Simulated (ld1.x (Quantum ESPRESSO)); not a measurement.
# Ba: generating and testing a TM potential

Task: generate the file, and judge it by its errors in other configurations, its logarithmic derivatives, its ghosts and its cutoff.

Method: ld1.x (Quantum ESPRESSO) 7.5, PBE, scalar-relativistic.

## (1) Starting point

Typed settings, in words:

* element: barium (Ba, Z = 56)
* type: norm-conserving Troullier–Martins (Kleinman–Bylander form)
* frozen core: [Xe]
* valence charge: 2
* reference configuration: 5d0 6s2 6p0
* partial waves: 6s (bound): rc 4.20 bohr; 6p (bound, empty): rc 4.20 bohr; 5d (bound, empty): rc 2.55 bohr
* local potential: all-electron potential smoothed inside 2.80 bohr (lloc = -1)
* core correction: a·sin(br)/r model core inside 2.25 bohr

## (2) Generation

Ba.in reads:

```
 &input
   title='Ba', zed=56., rel=1, dft='PBE', iswitch=3,
   config='[Xe] 5d0 6s2 6p0',
   nld=3, rlderiv=4.55, eminld=-2.0, emaxld=5.0, deld=0.02
 /
 &inputp
   pseudotype=2, tm=.true., lloc=-1, rcloc=2.80,
   nlcc=.true., rcore=2.25,
   file_pseudopw='Ba.UPF', file_wfcaegen='ae.wfc', file_wfcncgen='nc.wfc', file_beta='beta', file_chi='chi'
 /
3
6S  1  0   2.00   0.00  4.20  4.20  0.0
6P  2  1   0.00   0.00  4.20  4.20  0.0
5D  3  2   0.00   0.00  2.55  2.55  0.0
 &test
   configts(1)='5d0 6s2 6p0'
 /
```

The run is started by

```sh
ld1.x < Ba.in > Ba.out
```

What the program wrote to Ba.out (without the banner and most projector matrices):

```text
     Program LD1 v.7.5
     --------------------------- All-electron run ----------------------------

     Ba
     scalar relativistic calculation

     atomic number is 56.00
     dft =PBE   lsd =0 sic =0 latt =0  beta=0.20 tr2=1.0E-14
     Exchange-correlation= PBE
                           (   1   4   3   4   0   0   0)
     mesh =1251 r(mesh) =  99.44933 a.u. xmin = -7.00 dx = 0.01250
     1 Ry =  13.60569312 eV, c = 137.03599908

     n l     nl                  e(Ry)          e(Ha)          e(eV)
     1 0     1S 1( 2.00)     -2738.5853     -1369.2927    -37260.3516
     2 0     2S 1( 2.00)      -432.8599      -216.4299     -5889.3583
     2 1     2P 1( 6.00)      -388.1370      -194.0685     -5280.8732
     3 0     3S 1( 2.00)       -91.3707       -45.6853     -1243.1616
     3 1     3P 1( 6.00)       -77.0351       -38.5175     -1048.1154
     4 0     4S 1( 2.00)       -17.9264        -8.9632      -243.9009
     4 1     4P 1( 6.00)       -13.3031        -6.6515      -180.9974
     3 2     3D 1(10.00)       -56.2210       -28.1105      -764.9254
     5 0     5S 1( 2.00)        -2.4750        -1.2375       -33.6742
     5 1     5P 1( 6.00)        -1.3771        -0.6885       -18.7362
     4 2     4D 1(10.00)        -6.5915        -3.2957       -89.6816
     5 2     5D 1( 0.00)        -0.1483        -0.0742        -2.0184
     6 0     6S 1( 2.00)        -0.2374        -0.1187        -3.2298
     6 1     6P 1( 0.00)        -0.0914        -0.0457        -1.2431

     final scf error:  4.6E-15 reached in  24 iterations

     Etot =  -16271.136493 Ry,   -8135.568246 Ha, -221380.089882 eV

     Ekin =   17177.543448 Ry,    8588.771724 Ha,  233712.384758 eV
     Encl =  -39371.507813 Ry,  -19685.753907 Ha, -535676.653095 eV
     Eh   =    6317.763271 Ry,    3158.881635 Ha,   85957.548284 eV
     Exc  =    -394.935398 Ry,    -197.467699 Ha,   -5373.369828 eV

     normalization and overlap integrals

     s(1S/1S) =  1.000000  <r> =   0.0256  <r2> =    0.0009  r(max) =   0.0164
     s(2S/2S) =  1.000000  <r> =   0.1097  <r2> =    0.0142  r(max) =   0.0930
     s(2P/2P) =  1.000000  <r> =   0.0962  <r2> =    0.0113  r(max) =   0.0742
     s(3S/3S) =  1.000000  <r> =   0.2919  <r2> =    0.0974  r(max) =   0.2657
     s(3P/3P) =  1.000000  <r> =   0.2899  <r2> =    0.0975  r(max) =   0.2591
     s(4S/4S) =  1.000000  <r> =   0.6739  <r2> =    0.5124  r(max) =   0.6217
     s(4P/4P) =  1.000000  <r> =   0.7155  <r2> =    0.5822  r(max) =   0.6535
     s(3D/3D) =  1.000000  <r> =   0.2666  <r2> =    0.0839  r(max) =   0.2148
     s(5S/5S) =  1.000000  <r> =   1.6386  <r2> =    3.0189  r(max) =   1.4728
     s(5P/5P) =  1.000000  <r> =   1.9202  <r2> =    4.1873  r(max) =   1.6689
     s(4D/4D) =  1.000000  <r> =   0.8004  <r2> =    0.7442  r(max) =   0.6957
     s(5D/5D) =  1.000000  <r> =   3.5600  <r2> =   15.5520  r(max) =   2.4897
     s(6S/6S) =  1.000000  <r> =   4.7902  <r2> =   25.9466  r(max) =   4.1564
     s(6P/6P) =  1.000000  <r> =   6.4470  <r2> =   47.4223  r(max) =   5.4040

     ------------------------ End of All-electron run ------------------------

     --------------------- Generating NC pseudopotential ---------------------

      Generating local potential from pseudized AE potential:
      Matching radius rcloc =   2.8000

      Local pseudo, rcloc= 2.786 Estimated cut-off energy=     3.22 Ry

      Computing core charge for nlcc:

       r > 2.25 : true rho core
       r < 2.25 : rho core = a sin(br)/r    a=   2.84  b=   1.15

      Integrated core pseudo-charge :   7.76

      Wfc   6S  rcut= 4.156  Using Troullier-Martins method

      Wfc   6P  rcut= 4.156  Using Troullier-Martins method

      Wfc   5D  rcut= 2.521  Using Troullier-Martins method

     ------------------- End of pseudopotential generation -------------------

     [... the all-electron block is printed once more ...]


     Computing logarithmic derivative in   4.56500
     Computing logarithmic derivative in   4.56500
     Computing the partial wave expansion
     R is outside the sphere for l=    0 j= 0.00
     R is outside the sphere for l=    1 j= 0.00
     R is outside the sphere for l=    2 j= 0.00

     ---------------------- Testing the pseudopotential ----------------------

     Ba
     scalar relativistic calculation

     atomic number is 56.00   valence charge is  2.00
     dft =PBE   lsd =0 sic =0 latt =0  beta=0.20 tr2=1.0E-14
     mesh =1251 r(mesh) =  99.44933 xmin = -7.00 dx = 0.01250

     n l     nl             e AE (Ry)        e PS (Ry)    De AE-PS (Ry)
     3 2     5D   1( 0.00)       -0.14835       -0.14835       -0.00000
     1 0     6S   1( 2.00)       -0.23738       -0.23738        0.00000
     2 1     6P   1( 0.00)       -0.09137       -0.09137       -0.00000

     eps = 1.4E-16  iter =  4

     Etot =  -16271.136493 Ry,   -8135.568246 Ha, -221380.089882 eV
     Etotps =    -7.254249 Ry,      -3.627124 Ha,     -98.699086 eV

     Ekin =       0.247136 Ry,       0.123568 Ha,       3.362453 eV
     Encl =      -1.922114 Ry,      -0.961057 Ha,     -26.151696 eV
     Ehrt =       0.750938 Ry,       0.375469 Ha,      10.217035 eV
     Ecxc =      -6.702786 Ry,      -3.351393 Ha,     -91.196056 eV
     (Ecc =      -6.121362 Ry,      -3.060681 Ha,     -83.285372 eV)
     Epseu=       0.372578 Ry,       0.186289 Ha,       5.069178 eV

     ---------------------- End of pseudopotential test ----------------------
```

Wall time 1.6 s (1 thread of Neoverse-V1, shared host). This counts the later configuration tests of the new file too.

Partial waves on a coarse radial grid (AE all-electron, PS pseudo):

```tsv
r (bohr)	6p AE	6p PS
0.210	-0.0712	0.0020
0.420	0.0669	0.0080
0.630	0.0964	0.0175
0.840	0.0004	0.0298
1.050	-0.1032	0.0441
1.260	-0.1667	0.0595
1.470	-0.1858	0.0752
1.680	-0.1695	0.0908
1.890	-0.1293	0.1063
2.100	-0.0754	0.1220
2.310	-0.0152	0.1387
2.520	0.0460	0.1573
2.730	0.1051	0.1788
2.940	0.1603	0.2038
3.150	0.2107	0.2327
3.360	0.2559	0.2648
3.570	0.2959	0.2984
3.780	0.3308	0.3311
3.990	0.3606	0.3606
4.200	0.3855	0.3855
4.410	0.4056	0.4056
4.620	0.4211	0.4211
4.830	0.4324	0.4324
5.040	0.4397	0.4397
5.250	0.4434	0.4434
5.460	0.4440	0.4440
```

## (3) Configuration tests

Ba.test.in reads:

```
 &input
   title='Ba', zed=56., rel=1, dft='PBE', iswitch=2,
   config='[Xe] 5d0 6s2 6p0'
 /
 &test
   file_pseudo='Ba.UPF', nconf=8,
   configts(1)='5d0 6s2 6p0',
   configts(2)='5d0 6s1 6p0',
   configts(3)='5d0 6s1.5 6p0',
   configts(4)='5d0 6s1 6p1',
   configts(5)='5d0 6s0 6p1',
   configts(6)='5d1 6s0 6p0',
   configts(7)='5d0 6s0 6p2',
   configts(8)='5d0.5 6s1.5 6p0'
 /
```

The run is started by

```sh
ld1.x < Ba.test.in > Ba.test.out
```

Ba.test.out, the pseudopotential blocks, each with the warnings that came before it:

```text
     ---------------------- Testing the pseudopotential ----------------------

     Ba
     scalar relativistic calculation

     atomic number is 56.00   valence charge is  2.00
     dft =PBE   lsd =0 sic =0 latt =0  beta=0.20 tr2=1.0E-14
     mesh =1251 r(mesh) =  99.44933 xmin = -7.00 dx = 0.01250

     n l     nl             e AE (Ry)        e PS (Ry)    De AE-PS (Ry)
     3 2     5D   1( 0.00)       -0.14835       -0.14835       -0.00000
     1 0     6S   1( 2.00)       -0.23738       -0.23738        0.00000
     2 1     6P   1( 0.00)       -0.09137       -0.09137       -0.00000

     eps = 2.2E-17  iter =  4

     Etot =  -16271.136493 Ry,   -8135.568246 Ha, -221380.089881 eV
     Etotps =    -7.254249 Ry,      -3.627124 Ha,     -98.699086 eV

     Ekin =       0.247136 Ry,       0.123568 Ha,       3.362453 eV
     Encl =      -1.922114 Ry,      -0.961057 Ha,     -26.151697 eV
     Ehrt =       0.750938 Ry,       0.375469 Ha,      10.217036 eV
     Ecxc =      -6.702786 Ry,      -3.351393 Ha,     -91.196056 eV
     (Ecc =      -6.121362 Ry,      -3.060681 Ha,     -83.285372 eV)
     Epseu=       0.372578 Ry,       0.186289 Ha,       5.069179 eV

     ---------------------- End of pseudopotential test ----------------------

     Warning: n=2, l=1 expected 0 nodes, found 1
     ---------------------- Testing the pseudopotential ----------------------

     Ba
     scalar relativistic calculation

     atomic number is 56.00   valence charge is  2.00
     dft =PBE   lsd =0 sic =0 latt =0  beta=0.20 tr2=1.0E-14
     mesh =1251 r(mesh) =  99.44933 xmin = -7.00 dx = 0.01250

     n l     nl             e AE (Ry)        e PS (Ry)    De AE-PS (Ry)
     3 2     5D   1( 0.00)       -0.51980       -0.52242        0.00262
     1 0     6S   1( 1.00)       -0.55743       -0.55886        0.00143
     2 1     6P   1( 0.00)       -0.36654       -0.36654        0.00000

     eps = 1.2E-15  iter =  7

     Etot =  -16270.742401 Ry,   -8135.371201 Ha, -221374.727994 eV
     Etotps =    -6.859679 Ry,      -3.429839 Ha,     -93.330683 eV
     dEtot_ae =       0.394091 Ry
     dEtot_ps =       0.394570 Ry,   Delta E=      -0.000479 Ry

     Ekin =       0.157970 Ry,       0.078985 Ha,       2.149288 eV
     Encl =      -1.058503 Ry,      -0.529252 Ha,     -14.401668 eV
     Ehrt =       0.207636 Ry,       0.103818 Ha,       2.825029 eV
     Ecxc =      -6.429599 Ry,      -3.214799 Ha,     -87.479145 eV
     (Ecc =      -6.121362 Ry,      -3.060681 Ha,     -83.285372 eV)
     Epseu=       0.262818 Ry,       0.131409 Ha,       3.575815 eV

     ---------------------- End of pseudopotential test ----------------------

     ---------------------- Testing the pseudopotential ----------------------

     Ba
     scalar relativistic calculation

     atomic number is 56.00   valence charge is  2.00
     dft =PBE   lsd =0 sic =0 latt =0  beta=0.20 tr2=1.0E-14
     mesh =1251 r(mesh) =  99.44933 xmin = -7.00 dx = 0.01250

     n l     nl             e AE (Ry)        e PS (Ry)    De AE-PS (Ry)
     3 2     5D   1( 0.00)       -0.32586       -0.32656        0.00070
     1 0     6S   1( 1.50)       -0.39253       -0.39282        0.00029
     2 1     6P   1( 0.00)       -0.22389       -0.22363       -0.00026

     eps = 5.3E-15  iter =  7

     Etot =  -16270.979487 Ry,   -8135.489744 Ha, -221377.953717 eV
     Etotps =    -7.097175 Ry,      -3.548587 Ha,     -96.561984 eV
     dEtot_ae =       0.157005 Ry
     dEtot_ps =       0.157074 Ry,   Delta E=      -0.000069 Ry

     Ekin =       0.210981 Ry,       0.105490 Ha,       2.870538 eV
     Encl =      -1.514734 Ry,      -0.757367 Ha,     -20.609009 eV
     Ehrt =       0.445304 Ry,       0.222652 Ha,       6.058663 eV
     Ecxc =      -6.571057 Ry,      -3.285528 Ha,     -89.403779 eV
     (Ecc =      -6.121362 Ry,      -3.060681 Ha,     -83.285372 eV)
     Epseu=       0.332332 Ry,       0.166166 Ha,       4.521602 eV

     ---------------------- End of pseudopotential test ----------------------

     ---------------------- Testing the pseudopotential ----------------------

     Ba
     scalar relativistic calculation

     atomic number is 56.00   valence charge is  2.00
     dft =PBE   lsd =0 sic =0 latt =0  beta=0.20 tr2=1.0E-14
     mesh =1251 r(mesh) =  99.44933 xmin = -7.00 dx = 0.01250

     n l     nl             e AE (Ry)        e PS (Ry)    De AE-PS (Ry)
     3 2     5D   1( 0.00)       -0.20816       -0.21225        0.00409
     1 0     6S   1( 1.00)       -0.27994       -0.28133        0.00139
     2 1     6P   1( 1.00)       -0.12773       -0.12767       -0.00006

     eps = 5.4E-15  iter = 10

     Etot =  -16270.987348 Ry,   -8135.493674 Ha, -221378.060664 eV
     Etotps =    -7.104460 Ry,      -3.552230 Ha,     -96.661103 eV
     dEtot_ae =       0.149145 Ry
     dEtot_ps =       0.149789 Ry,   Delta E=      -0.000644 Ry

     Ekin =       0.276955 Ry,       0.138477 Ha,       3.768158 eV
     Encl =      -1.713104 Ry,      -0.856552 Ha,     -23.307968 eV
     Ehrt =       0.660200 Ry,       0.330100 Ha,       8.982485 eV
     Ecxc =      -6.617470 Ry,      -3.308735 Ha,     -90.035269 eV
     (Ecc =      -6.121362 Ry,      -3.060681 Ha,     -83.285372 eV)
     Epseu=       0.288959 Ry,       0.144480 Ha,       3.931491 eV

     ---------------------- End of pseudopotential test ----------------------

     BEWARE! Errors in PS-KS equations
     Warning: n=1, l=0 expected 0 nodes, found 2
     ---------------------- Testing the pseudopotential ----------------------

     Ba
     scalar relativistic calculation

     atomic number is 56.00   valence charge is  2.00
     dft =PBE   lsd =0 sic =0 latt =0  beta=0.20 tr2=1.0E-14
     mesh =1251 r(mesh) =  99.44933 xmin = -7.00 dx = 0.01250

     n l     nl             e AE (Ry)        e PS (Ry)    De AE-PS (Ry)
     3 2     5D   1( 0.00)       -0.57754       -0.75081        0.17326  !
     1 0     6S   1( 0.00)       -0.60009       -0.60009        0.00000
     2 1     6P   1( 1.00)       -0.40920       -0.49308        0.08388  !

     eps = 6.6E-16  iter = 24

     Etot =  -16270.551345 Ry,   -8135.275673 Ha, -221372.128542 eV
     Etotps =    -6.614441 Ry,      -3.307220 Ha,     -89.994048 eV
     dEtot_ae =       0.585148 Ry
     dEtot_ps =       0.639808 Ry,   Delta E=      -0.054661 Ry

     Ekin =      -0.493079 Ry,      -0.246539 Ha,      -6.708676 eV
     Encl =       0.000000 Ry,       0.000000 Ha,       0.000000 eV
     Ehrt =       0.000000 Ry,       0.000000 Ha,       0.000000 eV
     Ecxc =      -6.121362 Ry,      -3.060681 Ha,     -83.285372 eV
     (Ecc =      -6.121362 Ry,      -3.060681 Ha,     -83.285372 eV)

     ---------------------- End of pseudopotential test ----------------------

     ---------------------- Testing the pseudopotential ----------------------

     Ba
     scalar relativistic calculation

     atomic number is 56.00   valence charge is  2.00
     dft =PBE   lsd =0 sic =0 latt =0  beta=0.20 tr2=1.0E-14
     mesh =1251 r(mesh) =  99.44933 xmin = -7.00 dx = 0.01250

     n l     nl             e AE (Ry)        e PS (Ry)    De AE-PS (Ry)
     3 2     5D   1( 1.00)       -0.43498       -0.42720       -0.00778  !
     1 0     6S   1( 0.00)       -0.49762       -0.49875        0.00113
     2 1     6P   1( 0.00)       -0.32008       -0.32249        0.00240

     eps = 4.7E-18  iter =  7

     Etot =  -16270.692287 Ry,   -8135.346143 Ha, -221374.046153 eV
     Etotps =    -6.804916 Ry,      -3.402458 Ha,     -92.585592 eV
     dEtot_ae =       0.444206 Ry
     dEtot_ps =       0.449333 Ry,   Delta E=      -0.005128 Ry

     Ekin =       1.167522 Ry,       0.583761 Ha,      15.884948 eV
     Encl =      -1.598639 Ry,      -0.799320 Ha,     -21.750597 eV
     Ehrt =       0.274075 Ry,       0.137038 Ha,       3.728985 eV
     Ecxc =      -6.671550 Ry,      -3.335775 Ha,     -90.771064 eV
     (Ecc =      -6.121362 Ry,      -3.060681 Ha,     -83.285372 eV)
     Epseu=       0.023676 Ry,       0.011838 Ha,       0.322135 eV

     ---------------------- End of pseudopotential test ----------------------

     BEWARE! Errors in PS-KS equations
     ---------------------- Testing the pseudopotential ----------------------

     Ba
     scalar relativistic calculation

     atomic number is 56.00   valence charge is  2.00
     dft =PBE   lsd =0 sic =0 latt =0  beta=0.20 tr2=1.0E-14
     mesh =1251 r(mesh) =  99.44933 xmin = -7.00 dx = 0.01250

     n l     nl             e AE (Ry)        e PS (Ry)    De AE-PS (Ry)
     3 2     5D   1( 0.00)       -0.26249       -0.34124        0.07875  !
     1 0     6S   1( 0.00)       -0.31598       -0.31598        0.00000
     2 1     6P   1( 2.00)       -0.15757       -0.16459        0.00703  !

     eps = 1.1E-30  iter = 15

     Etot =  -16270.832147 Ry,   -8135.416073 Ha, -221375.949044 eV
     Etotps =    -6.450545 Ry,      -3.225272 Ha,     -87.764130 eV
     dEtot_ae =       0.304346 Ry
     dEtot_ps =       0.803704 Ry,   Delta E=      -0.499359 Ry

     Ekin =      -0.329183 Ry,      -0.164591 Ha,      -4.478758 eV
     Encl =       0.000000 Ry,       0.000000 Ha,       0.000000 eV
     Ehrt =       0.000000 Ry,       0.000000 Ha,       0.000000 eV
     Ecxc =      -6.121362 Ry,      -3.060681 Ha,     -83.285372 eV
     (Ecc =      -6.121362 Ry,      -3.060681 Ha,     -83.285372 eV)

     ---------------------- End of pseudopotential test ----------------------

     ---------------------- Testing the pseudopotential ----------------------

     Ba
     scalar relativistic calculation

     atomic number is 56.00   valence charge is  2.00
     dft =PBE   lsd =0 sic =0 latt =0  beta=0.20 tr2=1.0E-14
     mesh =1251 r(mesh) =  99.44933 xmin = -7.00 dx = 0.01250

     n l     nl             e AE (Ry)        e PS (Ry)    De AE-PS (Ry)
     3 2     5D   1( 0.50)       -0.12135       -0.11792       -0.00342
     1 0     6S   1( 1.50)       -0.21974       -0.22011        0.00037
     2 1     6P   1( 0.00)       -0.08168       -0.08249        0.00082

     eps = 4.7E-15  iter =  7

     Etot =  -16271.089625 Ry,   -8135.544812 Ha, -221379.452209 eV
     Etotps =    -7.206263 Ry,      -3.603132 Ha,     -98.046204 eV
     dEtot_ae =       0.046868 Ry
     dEtot_ps =       0.047986 Ry,   Delta E=      -0.001118 Ry

     Ekin =       0.672930 Ry,       0.336465 Ha,       9.155675 eV
     Encl =      -2.136517 Ry,      -1.068258 Ha,     -29.068793 eV
     Ehrt =       0.777026 Ry,       0.388513 Ha,      10.571971 eV
     Ecxc =      -6.788551 Ry,      -3.394275 Ha,     -92.362941 eV
     (Ecc =      -6.121362 Ry,      -3.060681 Ha,     -83.285372 eV)
     Epseu=       0.268850 Ry,       0.134425 Ha,       3.657884 eV

     ---------------------- End of pseudopotential test ----------------------
```

2 tests gave no usable energy difference (5d0 6s0 6p1; 5d0 6s0 6p2).

Excitation and ionisation energies from 5d0 6s2 6p0, with the error of the potential. A star marks tests that logged a warning.

```csv
valence configuration,charge,ΔE all-electron (eV),error AE − PS (meV)
5d0 6s1 6p0 *,+1,5.362,-6.5
5d0 6s1.5 6p0,+0.5,2.136,-0.9
5d0 6s1 6p1,0,2.029,-8.8
5d1 6s0 6p0,+1,6.044,-70
5d0.5 6s1.5 6p0,0,0.638,-15
```

## (4) Does it scatter like the atom?

Taken from the files of the generation run. The phase is arctan(r·u′/u) with u = r·R, unwrapped, with energies in Ry. A pole is an energy at which the radial function vanishes at the test radius. The pseudo phase is shifted by a multiple of π to meet the all-electron one at the reference energy. Levels narrower than the energy grid can be missing from the poles. The last column is the largest difference on the grid between −1 and +1 Ry.

| channel | radius (bohr) | reference (Ry) | poles AE | poles PS | window around the reference with phases within 0.05 rad (Ry) | largest difference near zero (rad) |
| --- | --- | --- | --- | --- | --- | --- |
| s | 4.57 | -0.24 | 0.44, 3.44 | 0.40, 2.08 | below 0.8 | 0.070 |
| p | 4.57 | -0.09 | -1.36, 1.01, 4.17 | -0.41, 0.98, 3.30 | -0.3 to 1.5 | 3.117 |
| d | 4.57 | -0.15 | 0.05, 2.12 | 0.05, 2.11 | below 3.4 | 0.011 |

Phases (rad) along the scan:

```tsv
E (Ry)	p AE	p PS	d AE	d PS
-2.00	1.398	1.402	1.411	1.411
-1.52	1.338	1.372	1.385	1.385
-1.04	-1.797	1.320	1.339	1.339
-0.56	-1.918	1.183	1.211	1.211
-0.08	-2.512	-2.512	-1.299	-1.299
0.40	-4.409	-4.398	-1.835	-1.835
0.88	-4.679	-4.683	-2.975	-2.986
1.36	-4.791	-4.822	-4.477	-4.480
1.84	-4.929	-5.216	-4.660	-4.662
2.32	-5.656	-7.565	-4.744	-4.747
2.80	-7.544	-7.780	-4.828	-4.832
3.28	-7.745	-7.852	-5.021	-5.047
3.76	-7.815	-7.906	-6.997	-7.160
4.24	-7.859	-7.977	-7.675	-7.693
4.72	-7.899	-8.178	-7.781	-7.790
```

## (5) Cutoff and ghost test in a Bessel basis

This step uses the generator's waves and projectors in a separate script. Basis: spherical Bessel functions vanishing at 20 bohr, q² up to the cutoff; potential fixed at the reference.

All-electron valence levels (Ry): 6s -0.2374, 6p -0.0914, 5d -0.1484. The lowest levels of each channel (Ry) by cutoff; the last column sums, over occupied levels, occupation times the distance from the level at 400 Ry. A positive value at high cutoff is not a bound level.

```tsv
cutoff (Ry)	s #1	s #2	p #1	p #2	d #1	f #1	Σ f·Δε (mRy)
6	-1.8601	-0.2371	-0.2217	-0.0912	-0.1246	0.0821	0.6
8	-2.0785	-0.2373	-0.3317	-0.0912	-0.1440	0.0821	0.1
10	-2.1219	-0.2374	-0.3759	-0.0912	-0.1475	0.0821	0.1
400	-2.1448	-0.2374	-0.4083	-0.0913	-0.1484	0.0821	0.0
```

The sum stays within 10 mRy from 6 Ry or less and within 1 mRy from 6 Ry or less. The sum leaves out empty levels, which can need more. Ghost test: ghost states, bound below the all-electron valence or empty levels of the same l: s at -29.2 eV, p at -5.6 eV.

## (6) Outcome

| quantity | value |
| --- | --- |
| cutoffs for 10 and 1 mRy, occupied levels | 6 Ry or less and 6 Ry or less |
| bound ghosts | s at -29.18 eV, p at -5.56 eV |
| largest test error (AE − PS) | -70 meV, for 5d1 6s0 6p0 (2 tests unsolved) |
| largest phase difference near zero energy, channels read | 3.117 rad |

In words: A bound ghost (s, p) makes it unfit for use: electrons can fall into a state that the atom doesn't have. By total energies transferability is fair where solved: the largest error is 70 meV on 6.0 eV, for 5d1 6s0 6p0. Of the tests 2 gave no usable energy difference, which is a warning in itself. It counts as soft on the atom at that tolerance, with 6 Ry or less needed at the looser tolerance. That counts occupied waves only; other projectors can need more. Near zero energy the largest phase difference among the channels read is 3.12 rad, in the p channel. A step near π is an extra or missing state, not a misfit of shape. The pseudo curves have a pole with no partner nearby in the atom's: p at -0.41 Ry. These are tests on the free atom; a crystal test is still owed.
